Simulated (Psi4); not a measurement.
# CH3BF3Ge+ (SMILES [CH3][Ge+]([F])[B](F)F): revPBE/def2-SVP

Aim: the energy change on altering one bond length of CH3BF3Ge+ at revPBE/def2-SVP, from 2 runs. 

The calculation is run with Psi4 1.11.

2 further runs of the same task are left out: 2 set aside as unsound or not needed.

**1. The system as given**

CH3BF3Ge+ has 9 atoms, charge +1, and is taken as a singlet. As SMILES, `[CH3][Ge+]([F])[B](F)F`. Geometry: a GFN2-xTB relaxation, a rough one for these elements and not checked as a minimum.

Bond lengths: C1–Ge2 2.003 Å, Ge2–F3 1.729 Å, Ge2–B4 2.228 Å, B4–F5 1.274 Å, B4–F6 1.276 Å, C1–H7 1.092 Å, C1–H8 1.097 Å, C1–H9 1.097 Å. Some angles: C1–Ge2–F3 103.8°, C1–Ge2–B4 154.9°, F3–Ge2–B4 101.3°, Ge2–B4–F5 115.3°, Ge2–B4–F6 119.5°, F5–B4–F6 125.2°, Ge2–C1–H7 111.8°, Ge2–C1–H8 107.1°, Ge2–C1–H9 107.2°, H7–C1–H8 110.9°.

**2. The energy at revPBE/def2-SVP**

The input, ch3bf3ge.in:

```
memory 1600 MB

molecule geom {
  1 1
  C     -3.45360677    -0.43960699    -0.03730319
  Ge     0.24186605     0.38240498    -0.00111494
  F      0.31220165     3.64947689    -0.03805908
  B      4.35228493    -0.53048392     0.05514221
  F      5.82799096     1.36948452     0.16453845
  F      5.05802205    -2.83570413    -0.02403732
  H     -3.78566945    -2.47353811    -0.14172946
  H     -4.27820767     0.53033274    -1.67267218
  H     -4.27488175     0.34761512     1.69521661
  units bohr
  symmetry c1
  no_reorient
  no_com
}

set basis def2-SVP
set puream true
set e_convergence 1e-09
set d_convergence 1e-08
set scf_type pk
set dft_radial_points 99
set dft_spherical_points 590

e_tot, wfn = energy("revpbe", return_wfn=True)
oeprop(wfn, "MULLIKEN_CHARGES", "MAYER_INDICES", "QUADRUPOLE", title="REVPBE")
print_variables()
```

Started as:

```
psi4 ch3bf3ge.in ch3bf3ge.out -n 1
```

ch3bf3ge.out:

```text
Psi4 1.11 release

   => Loading Basis Set <=

    Name: DEF2-SVP
    Role: ORBITAL
    Keyword: BASIS

         ---------------------------------------------------------
                                   SCF
                              RKS Reference
                        1 Threads,   1525 MiB Core
         ---------------------------------------------------------

  ==> Geometry <==

    Molecular point group: c1
    Full point group: C1

    Geometry (in Bohr), charge = 1, multiplicity = 1:

       Center              X                  Y                   Z               Mass
    ------------   -----------------  -----------------  -----------------  -----------------
         C           -3.453606770000    -0.439606990000    -0.037303190000    12.000000000000
         GE           0.241866050000     0.382404980000    -0.001114940000    73.921177761000
         F            0.312201650000     3.649476890000    -0.038059080000    18.998403162730
         B            4.352284930000    -0.530483920000     0.055142210000    11.009305360000
         F            5.827990960000     1.369484520000     0.164538450000    18.998403162730
         F            5.058022050000    -2.835704130000    -0.024037320000    18.998403162730
         H           -3.785669450000    -2.473538110000    -0.141729460000     1.007825032230
         H           -4.278207670000     0.530332740000    -1.672672180000     1.007825032230
         H           -4.274881750000     0.347615120000     1.695216610000     1.007825032230

  Running in c1 symmetry.

  Rotational constants: A =      0.13025  B =      0.03872  C =      0.03002 [cm^-1]
  Rotational constants: A =   3904.85505  B =   1160.66486  C =    900.10643 [MHz]
  Nuclear repulsion =  431.116058502685007

  Charge       = 1
  Multiplicity = 1
  Electrons    = 72
  Nalpha       = 36
  Nbeta        = 36

  ==> Algorithm <==

  SCF Algorithm Type is PK.
  DIIS enabled.
  MOM disabled.
  Fractional occupation disabled.
  Guess Type is SAD.
  Energy threshold   = 1.00e-09
  Density threshold  = 1.00e-08
  Integral threshold = 1.00e-12

  ==> Primary Basis <==

  Basis Set: DEF2-SVP
    Blend: DEF2-SVP
    Number of shells: 51
    Number of basis functions: 117
    Number of Cartesian functions: 125
    Spherical Harmonics?: true
    Max angular momentum: 2

  ==> DFT Potential <==

   => LibXC <=

    Version 7.1.2

   => Composite Functional: REVPBE <=

    revPBE GGA Exchange-Correlation Functional

    Deriv               =              1
    GGA                 =           TRUE
    Meta                =          FALSE

    Exchange Hybrid     =          FALSE
    MP2 Hybrid          =          FALSE

   => Exchange Functionals <=

    1.0000   XC_GGA_X_PBE_R

   => Correlation Functionals <=

    1.0000     XC_GGA_C_PBE

   => LibXC Density Thresholds  <==

    XC_GGA_C_PBE:  1.00E-12
    XC_GGA_X_PBE_R:  1.00E-15

   => Molecular Quadrature <=

    Radial Scheme          =       TREUTLER
    Pruning Scheme         =           NONE
    Nuclear Scheme         =       TREUTLER

    Blocking Scheme        =         OCTREE
    BS radius alpha        =              1
    Pruning alpha          =              1
    Radial Points          =             99
    Spherical Points       =            590
    Total Points           =         499209
    Total Blocks           =           3574
    Max Points             =            256
    Max Functions          =            113
    Weights Tolerance      =       1.00E-15

  ==> Integral Setup <==

  Using in-core PK algorithm.
   Calculation information:
      Number of atoms:                   9
      Number of AO shells:              51
      Number of primitives:            105
      Number of atomic orbitals:       125
      Number of basis functions:       117

      Integral cutoff                 1.00e-12
      Number of threads:                 1

  Performing in-core PK
  Using 47658312 doubles for integral storage.
  We computed 635264 shell quartets total.
  Whereas there are 879801 unique shell quartets.

  ==> DiskJK: Disk-Based J/K Matrices <==

    J tasked:                  Yes
    K tasked:                   No
    wK tasked:                  No
    Memory [MiB]:             1029
    Schwarz Cutoff:          1E-12

  Cached 10.0% of DFT collocation blocks in 0.100 [GiB].

  Minimum eigenvalue in the overlap matrix is 6.0103931002E-03.
  Reciprocal condition number of the overlap matrix is 1.1742485119E-03.
    Using symmetric orthogonalization.

  ==> Pre-Iterations <==

  SCF Guess: Superposition of Atomic Densities via on-the-fly atomic UHF (no occupation information).

   -------------------------
    Irrep   Nso     Nmo
   -------------------------
     A        117     117
   -------------------------
    Total     117     117
   -------------------------

  ==> Iterations <==

                        Total Energy        Delta E     RMS |[F,P]|

   @RKS iter SAD: -2436.93366279934025   -2.43693e+03   0.00000e+00
   @RKS iter   1: -2438.95685904862466   -2.02320e+00   2.08416e-02 ADIIS/DIIS
   @RKS iter   2: -2435.84173656177745    3.11512e+00   4.33583e-02 ADIIS/DIIS
   @RKS iter   3: -2440.26666526079816   -4.42493e+00   3.85427e-03 ADIIS/DIIS
   @RKS iter   4: -2440.28910833647569   -2.24431e-02   2.15167e-03 ADIIS/DIIS
   @RKS iter   5: -2440.31444771697625   -2.53394e-02   4.61730e-04 ADIIS/DIIS
   @RKS iter   6: -2440.31578326777844   -1.33555e-03   1.54498e-04 ADIIS/DIIS
   @RKS iter   7: -2440.31586697579723   -8.37080e-05   7.86445e-05 DIIS
   @RKS iter   8: -2440.31590457079756   -3.75950e-05   9.04352e-06 DIIS
   @RKS iter   9: -2440.31590523650675   -6.65709e-07   2.88812e-06 DIIS
   @RKS iter  10: -2440.31590527330900   -3.68022e-08   1.02380e-06 DIIS
   @RKS iter  11: -2440.31590527917751   -5.86851e-09   2.07381e-07 DIIS
   @RKS iter  12: -2440.31590527933076   -1.53250e-10   1.26106e-07 DIIS
   @RKS iter  13: -2440.31590527941034   -7.95808e-11   1.03692e-08 DIIS
   @RKS iter  14: -2440.31590527941535   -5.00222e-12   2.10345e-09 DIIS
  Energy and wave function converged.

  ==> Post-Iterations <==

   Electrons on quadrature grid:
      Ntotal   =   71.9999996272 ; deviation = -3.728e-07

    Orbital Energies [Eh]
    ---------------------

    Doubly Occupied:

       1A   -397.328681     2A    -49.436683     3A    -44.058209
       4A    -44.054760     5A    -44.053210     6A    -24.512785
       7A    -24.511846     8A    -24.469497     9A    -10.136548
      10A     -6.868129    11A     -6.260328    12A     -4.483623
      13A     -4.474562    14A     -4.467771    15A     -1.391362
      16A     -1.382233    17A     -1.377252    18A     -1.375940
      19A     -1.371026    20A     -1.344240    21A     -1.321939
      22A     -1.236059    23A     -0.845850    24A     -0.729274
      25A     -0.703301    26A     -0.690803    27A     -0.651383
      28A     -0.642867    29A     -0.592332    30A     -0.581636
      31A     -0.579676    32A     -0.579310    33A     -0.563917
      34A     -0.555547    35A     -0.549102    36A     -0.488663

    Virtual:

      37A     -0.356459    38A     -0.280278    39A     -0.225633
      40A     -0.218760    41A     -0.130188    42A     -0.088308
      43A     -0.076098    44A     -0.072251    45A     -0.036477
      46A     -0.008540    47A      0.035410    48A      0.058680
      49A      0.101787    50A      0.129087    51A      0.136857
      52A      0.160253    53A      0.164352    54A      0.172839
      55A      0.207034    56A      0.218068    57A      0.271636
      58A      0.282406    59A      0.309856    60A      0.323584
      61A      0.392285    62A      0.435592    63A      0.440507
      64A      0.442433    65A      0.568187    66A      0.636885
      67A      0.806471    68A      0.808269    69A      0.848038
      70A      0.892252    71A      0.931154    72A      0.962003
      73A      0.979602    74A      0.992354    75A      1.006434
      76A      1.021507    77A      1.033447    78A      1.083748
      79A      1.108154    80A      1.172052    81A      1.249065
      82A      1.303663    83A      1.332038    84A      1.406628
      85A      1.442162    86A      1.460615    87A      1.477435
      88A      1.510718    89A      1.540292    90A      1.667302
      91A      1.695671    92A      1.892630    93A      1.995720
      94A      2.049292    95A      2.117022    96A      2.146844
      97A      2.149747    98A      2.236211    99A      2.323162
     100A      2.424603   101A      2.612133   102A      2.613810
     103A      2.713140   104A      2.719414   105A      2.733202
     106A      2.771810   107A      2.782268   108A      2.796183
     109A      2.806860   110A      2.837400   111A      2.959606
     112A      2.984676   113A      3.150279   114A      3.153917
     115A      3.299582   116A      3.510920   117A      3.627485

    Final Occupation by Irrep:
              A
    DOCC [    36 ]
    NA   [    36 ]
    NB   [    36 ]

  @RKS Final Energy: -2440.31590527941535

   => Energetics <=

    Nuclear Repulsion Energy =            431.1160585026850072
    One-Electron Energy =               -4240.2767654651624980
    Two-Electron Energy =                1489.3086016874310644
    DFT Exchange-Correlation Energy =    -120.4638000043689061
    Empirical Dispersion Energy =           0.0000000000000000
    VV10 Nonlocal Energy =                  0.0000000000000000
    Total Energy =                      -2440.3159052794153467

Computation Completed

Properties will be evaluated at   0.000000,   0.000000,   0.000000 [a0]

Properties computed using the SCF density matrix

 Multipole Moments:

 ------------------------------------------------------------------------------------
     Multipole            Electronic (a.u.)      Nuclear  (a.u.)        Total (a.u.)
 ------------------------------------------------------------------------------------

 L = 1.  Multiply by 2.5417464519 to convert [e a0] to [Debye]
 Dipole X            :        -97.0405726           97.2246707            0.1840981
 Dipole Y            :        -25.6064596           25.0006231           -0.6058365
 Dipole Z            :         -0.8058558            0.8190072            0.0131514
 Magnitude           :                                                    0.6333269

 ------------------------------------------------------------------------------------

	total time  =         51 seconds =       0.85 minutes

Properties will be evaluated at   0.000000,   0.000000,   0.000000 [a0]

Properties computed using the REVPBE density matrix

 Multipole Moments:

 ------------------------------------------------------------------------------------
     Multipole            Electronic (a.u.)      Nuclear  (a.u.)        Total (a.u.)
 ------------------------------------------------------------------------------------

 L = 1.  Multiply by 2.5417464519 to convert [e a0] to [Debye]
 Dipole X            :        -97.0405726           97.2246707            0.1840981
 Dipole Y            :        -25.6064596           25.0006231           -0.6058365
 Dipole Z            :         -0.8058558            0.8190072            0.0131514
 Magnitude           :                                                    0.6333269

 L = 2.  Multiply by 1.3450342976 to convert [e a0^2] to [Debye ang]
 Quadrupole XX       :       -776.3872316          755.8760809          -20.5111507
 Quadrupole XY       :         40.5671854          -40.8669334           -0.2997480
 Quadrupole XZ       :         -9.7876009            9.8392431            0.0516422
 Quadrupole YY       :       -254.8213042          222.8850319          -31.9362724
 Quadrupole YZ       :         -1.4047842            1.3826707           -0.0221135
 Quadrupole ZZ       :        -32.8264717            5.9771638          -26.8493080
 Traceless XX        :       -421.7088957          427.6299887            5.9210930
 Traceless YY        :         99.8570316         -105.3610603           -5.5040287
 Traceless ZZ        :        321.8518641         -322.2689284           -0.4170643

 ------------------------------------------------------------------------------------
  Mulliken Charges: (a.u.)
   Center  Symbol    Alpha    Beta     Spin     Total
       1     C     3.10598  3.10598  0.00000 -0.21196
       2    GE    15.65192 15.65192  0.00000  0.69616
       3     F     4.62475  4.62475  0.00000 -0.24950
       4     B     2.40418  2.40418  0.00000  0.19163
       5     F     4.45940  4.45940  0.00000  0.08120
       6     F     4.46489  4.46489  0.00000  0.07021
       7     H     0.43385  0.43385  0.00000  0.13230
       8     H     0.42739  0.42739  0.00000  0.14522
       9     H     0.42764  0.42764  0.00000  0.14472

   Total alpha = 36.00000, Total beta = 36.00000, Total charge =  1.00000

  Mayer Bond Indices:

  Irrep: 1 Size: 9 x 9

                 1                   2                   3                   4                   5

    1     0.00000000000000     0.96696314434906     0.01683440470866     0.10477247400838     0.01325514538674
    2     0.96696314434906     0.00000000000000     1.18807215395532     0.66140238269825     0.04263805435386
    3     0.01683440470866     1.18807215395532     0.00000000000000     0.01660704329955     0.00150485668442
    4     0.10477247400838     0.66140238269825     0.01660704329955     0.00000000000000     1.52200657394753
    5     0.01325514538674     0.04263805435386     0.00150485668442     1.52200657394753     0.00000000000000
    6     0.00650938352525     0.03462376909697     0.00462292903061     1.51586009984595     0.03957220681172
    7     0.94278626155316     0.02011324228405     0.00621661714132     0.00093315614857    -0.00000828458960
    8     0.92292186967221     0.04372915513036     0.00223614812421     0.00593837074054     0.00069092240264
    9     0.92203521951010     0.04497686401552     0.00197723615896     0.00538651930110     0.00066203180009

                 6                   7                   8                   9

    1     0.00650938352525     0.94278626155316     0.92292186967221     0.92203521951010
    2     0.03462376909697     0.02011324228405     0.04372915513036     0.04497686401552
    3     0.00462292903061     0.00621661714132     0.00223614812421     0.00197723615896
    4     1.51586009984595     0.00093315614857     0.00593837074054     0.00538651930110
    5     0.03957220681172    -0.00000828458960     0.00069092240264     0.00066203180009
    6     0.00000000000000     0.00022424261239     0.00048438495445     0.00042840817954
    7     0.00022424261239     0.00000000000000     0.00124701409670     0.00135068090817
    8     0.00048438495445     0.00124701409670     0.00000000000000     0.00397970962761
    9     0.00042840817954     0.00135068090817     0.00397970962761     0.00000000000000

  Atomic Valences:

 #  #
 Irrep: 1
      1:    3.896077902713572
      2:    3.002518765883400
      3:    1.238071389103051
      4:    3.832906619989881
      5:    1.620321506797406
      6:    1.602325424056877
      7:    0.972862930154755
      8:    0.981227574748728
      9:    0.980796669501087

  Variable Map:
  ----------------------------------------------------------------------------
  "CURRENT ENERGY"              =>   -2440.315905279415
  "CURRENT REFERENCE ENERGY"    =>   -2440.315905279415
  "DD SOLVATION ENERGY"         =>       0.000000000000
  "DFT FUNCTIONAL TOTAL ENERGY" =>   -2440.315905279415
  "DFT TOTAL ENERGY"            =>   -2440.315905279415
  "DFT VV10 ENERGY"             =>       0.000000000000
  "DFT XC ENERGY"               =>    -120.463800004369
  "GRID ELECTRONS ALPHA"        =>      35.999999813581
  "GRID ELECTRONS BETA"         =>      35.999999813581
  "GRID ELECTRONS TOTAL"        =>      71.999999627161
  "NUCLEAR REPULSION ENERGY"    =>     431.116058502685
  "ONE-ELECTRON ENERGY"         =>   -4240.276765465162
  "PCM POLARIZATION ENERGY"     =>       0.000000000000
  "PE ENERGY"                   =>       0.000000000000
  "SCF ITERATION ENERGY"        =>   -2440.315905279415
  "SCF ITERATIONS"              =>      14.000000000000
  "SCF TOTAL ENERGY"            =>   -2440.315905279415
  "TWO-ELECTRON ENERGY"         =>    1489.308601687431
  "XC GRID RADIAL POINTS"       =>      99.000000000000
  "XC GRID SPHERICAL POINTS"    =>     590.000000000000
  "XC GRID TOTAL POINTS"        =>  499209.000000000000

  Array Variable Map:
  ----------------------------------------------------------------------------
  "CURRENT DIPOLE"              =>       0.184098089210 ... 0.013151441465 1 by 3
  "REVPBE DIPOLE"               =>       0.184098089210 ... 0.013151441465 1 by 3
  "REVPBE QUADRUPOLE"           =>     -20.511150707172 ... -26.849307973530 1 by 6
  "SCF DIPOLE"                  =>       0.184098089210 ... 0.013151441465 1 by 3
  "SCF TOTAL ENERGIES"          =>   -2436.933662799340 ... -2440.315905279415 1 by 15

    Psi4 run time: 0:00:50.49
```

Run time: 53 s. Hardware: 1 thread of Intel Xeon Platinum 8259CL at 2.50GHz (Skylake/Cascade Lake), shared host; peak memory 0.72 GiB.

[end of part 1 of 2]
